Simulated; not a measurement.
# ZnCl₂: geometry optimisation

The task: find the minimum of ZnCl₂ nearest to the start.

Method: RKS PBE0-D4/def2-TZVP; program: unnamed code.

**1. Starting geometry**

SMILES `[Cl][Zn][Cl]`, 3 atoms, charge 0, spin multiplicity 1.

Atoms are counted from 1 here; the program's logs count them from 0.

Bond lengths: Cl1–Zn2 2.102 Å, Zn2–Cl3 2.102 Å. Angles: Cl1–Zn2–Cl3 179.8°.

As a file:

```
atom     x (Å)     y (Å)     z (Å)
 Cl1  -1.72717   0.82092  -0.86357
 Zn2  -0.00306  -0.01981  -0.00388
 Cl3   1.71923  -0.86591   0.85414
```

**2. Relaxation**

Contents of input.yaml:

```yaml
crystal:
  periodic: [false, false, false]
  atoms:
    - { symbol: Cl, position_ang: [-1.727169, 0.820924, -0.863566] }
    - { symbol: Zn, position_ang: [-0.003061, -0.01981, -0.003876] }
    - { symbol: Cl, position_ang: [1.71923, -0.865914, 0.854142] }
basis:
  gaussian: { orbitals: def2-TZVP }
hamiltonian:
  xc: pbe0
  dispersion: d4
output:
  forces: true
relax:
  f_tol: 0.003
  max_steps: 120
```

The run is started by

```sh
$ dft run input.yaml --threads 1 --pin off --max-ram 2560MiB --backend cpu --events-out ev --progress --plain --runs-dir out
```

Output, cut to the lines that bear on the results:

```text
Warning: RAYON_NUM_THREADS=1 ignored (pool sized by the plan → 1); use --threads N
[...]
Functional definition: PBE0
[...]
1077 factors; their error is unknown
[...]
mean field -73453.99748830 eV, -2699.3846187872 hartree, gradient 7.1e-5 eV, S^2 0.000000; 0 other end points of the search recorded, 0 dependent functions left out
[...]
reference -73453.99751700 eV, -2699.3846198420 hartree; 32, 32 occupied and 90, 90 virtual orbitals, 1077 factors
relax step   1: F+E_penalty+E_count = -73454.05221196 eV  Δ(F+E_penalty+E_count) = +0.000e0 eV  max|allowed force component| = 2.382e-1 eV/Å  Δτ_max = 0.0000 Å  (24 SCF iters, accepted)
[...]
relax step   2: F+E_penalty+E_count = -73454.05737829 eV  Δ(F+E_penalty+E_count) = -5.166e-3 eV  max|allowed force component| = 4.986e-2 eV/Å  Δτ_max = 0.0147 Å  (27 SCF iters, accepted)
[...]
relax step   3: F+E_penalty+E_count = -73454.05760330 eV  Δ(F+E_penalty+E_count) = -2.250e-4 eV  max|allowed force component| = 2.476e-3 eV/Å  Δτ_max = 0.0039 Å  (28 SCF iters, accepted)
1077 factors; their error is unknown
[...]
mean field -73454.00244195 eV, -2699.3848008307 hartree, gradient 3.2e-5 eV, S^2 0.000000; 1 other end points of the search recorded, 0 dependent functions left out
[...]
reference -73454.00247064 eV, -2699.3848018849 hartree; 32, 32 occupied and 90, 90 virtual orbitals, 1077 factors
Total energy: -73454.05763198 eV, -2699.3868290269 hartree
Atom 0 at    -1.711760     0.814165    -0.855790 Å, force    -0.002167     0.001604    -0.001014 eV/Å
Atom 1 at    -0.003517    -0.021153    -0.004295 Å, force    -0.000309    -0.000936    -0.000287 eV/Å
Atom 2 at     1.704277    -0.857812     0.846785 Å, force     0.002476    -0.000668     0.001301 eV/Å
Dipole moment:     0.000151     0.000452     0.000140 e Å
```

Wall time 18 s (1 thread of Arm Neoverse V1, shared host); peak memory 0.27 GiB.

Relaxation path:

```
step  energy from step 1 (eV)  largest force component (eV/Å)
   1                   0.0000                          0.2382
   2                  -0.0052                          0.0499
   3                  -0.0054                          0.0025
```

Distances of close pairs at the start and the end, largest changes first:

```csv
bond,before (Å),after (Å),change (Å)
Cl1–Zn2,2.102,2.083,-0.019
Zn2–Cl3,2.102,2.083,-0.019
```

**3. What came out**

```
             quantity      value
        energy gained  0.0054 eV
root mean square move    0.015 Å
        dipole moment     0.00 D
```

In words: Bond lengths: Cl1–Zn2 2.083 Å, Zn2–Cl3 2.083 Å. Angles: Cl1–Zn2–Cl3 180.0°. No frequencies were computed here.
